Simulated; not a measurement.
# Cl₂GeH₂, SMILES [Cl][GeH2][Cl]: vertical and adiabatic energies of changing the electron count

Computed with an electronic-structure code, Python API.

Typed at the interpreter:
```pycon
>>> import itertools
>>> import dft as az
>>> from ase import Atoms
>>> from ase.data import atomic_numbers, covalent_radii
>>> import numpy as np
>>> atoms = Atoms(["Cl", "Ge", "Cl", "H", "H"], positions=[
...     (-1.7732, -0.1798, 1.0313),
...     (0.0027, 0.0665, -0.1238),
...     (1.5546, -1.0546, 0.8237),
...     (-0.143, -0.4638, -1.5608),
...     (0.4089, 1.558, -0.2118),
... ])
>>> molecule = az.Crystal.molecule_from_ase(atoms)
>>> setup = molecule.calculation()
>>> setup = setup.basis(gaussian="def2-SVP").functional("B3LYP", dispersion="d3bj")
>>> symbols = [site.symbol for site in molecule.cartesian_sites]
>>> start = np.array([site.position_ang for site in molecule.cartesian_sites], dtype=float)
>>> r = setup.relax(force_tolerance=0.01, max_steps=100).run(threads=1, backend="cpu").report
>>> end = np.array(r["positions_ang"])
>>> minimum = az.Crystal.molecule()
>>> for symbol, place in zip(symbols, end):
...     minimum = minimum.atom(symbol, place.tolist())
...
>>> ion = (
...     minimum.calculation()
...     .basis(gaussian="def2-SVP")
...     .functional("B3LYP", dispersion="d3bj")
...     .charge(1)
...     .spin("collinear", total=1)
... )
>>> vertical = ion.run(threads=1, backend="cpu").report
>>> settled = ion.relax(force_tolerance=0.01, max_steps=80).run(threads=1, backend="cpu").report
>>> print(f"vertical ionisation energy   {vertical['free_energy_ev'] - r['free_energy_ev']:.3f} eV")
vertical ionisation energy   10.960 eV
>>> print(f"adiabatic, no zero point     {settled['free_energy_ev'] - r['free_energy_ev']:.3f} eV")
adiabatic, no zero point     10.948 eV
>>> print(f"relaxation energy of the ion {vertical['free_energy_ev'] - settled['free_energy_ev']:.3f} eV")
relaxation energy of the ion 0.012 eV
>>> ionised = np.array(settled["positions_ang"])
>>> # pairs closer than 1.2 times the sum of covalent radii, before or after
>>> radius = [covalent_radii[atomic_numbers[s]] for s in symbols]
>>> span = lambda where, i, j: np.linalg.norm(where[i] - where[j])
>>> bonded = [(i, j) for i, j in itertools.combinations(range(len(symbols)), 2) if min(span(end, i, j), span(ionised, i, j)) < 1.2 * (radius[i] + radius[j])]
>>> print("pair        before    after (A)")
pair        before    after (A)
>>> for i, j in bonded:
...     print(f"{symbols[i]}{i}-{symbols[j]}{j}".ljust(10), f"{span(end, i, j):8.4f} {span(ionised, i, j):8.4f}")
...
Cl0-Ge1      2.1655   2.1637
Ge1-Cl2      2.1655   2.1637
Ge1-H3       1.5335   1.5524
Ge1-H4       1.5335   1.5524
>>> for first, second in list(itertools.combinations(bonded, 2)):
...     shared = set(first) & set(second)
...     if shared and symbols[(j := shared.pop())] != "H":
...         i, k = sorted((set(first) | set(second)) - {j})
...         u, v = ionised[i] - ionised[j], ionised[k] - ionised[j]
...         angle = np.degrees(np.arccos(np.clip(u @ v / np.linalg.norm(u) / np.linalg.norm(v), -1, 1)))
...         print(f"final angle {symbols[i]}{i}-{symbols[j]}{j}-{symbols[k]}{k}: {angle:.2f} deg")
...
final angle Cl0-Ge1-Cl2: 111.28 deg
final angle Cl0-Ge1-H3: 106.97 deg
final angle Cl0-Ge1-H4: 106.97 deg
final angle Cl2-Ge1-H3: 106.97 deg
final angle Cl2-Ge1-H4: 106.97 deg
final angle H3-Ge1-H4: 117.73 deg
```

Caveats:
- The energies are electronic: no zero-point or thermal terms, and the basis set is short of its limit. The product may relax into another structure. Each relaxation finds its nearest minimum, which needn't be the lowest.
- b3lyp holds the VWN-RPA fit, as in Gaussian; the form of ORCA and Turbomole is b3lyp5.

Timing: 4 timed runs behind this (inputs of 5 atoms) took 16 to 89 s of wall time each, on one thread of Intel Xeon Platinum 8375C (Ice Lake). The hosts were shared with other jobs. The program was a development build.
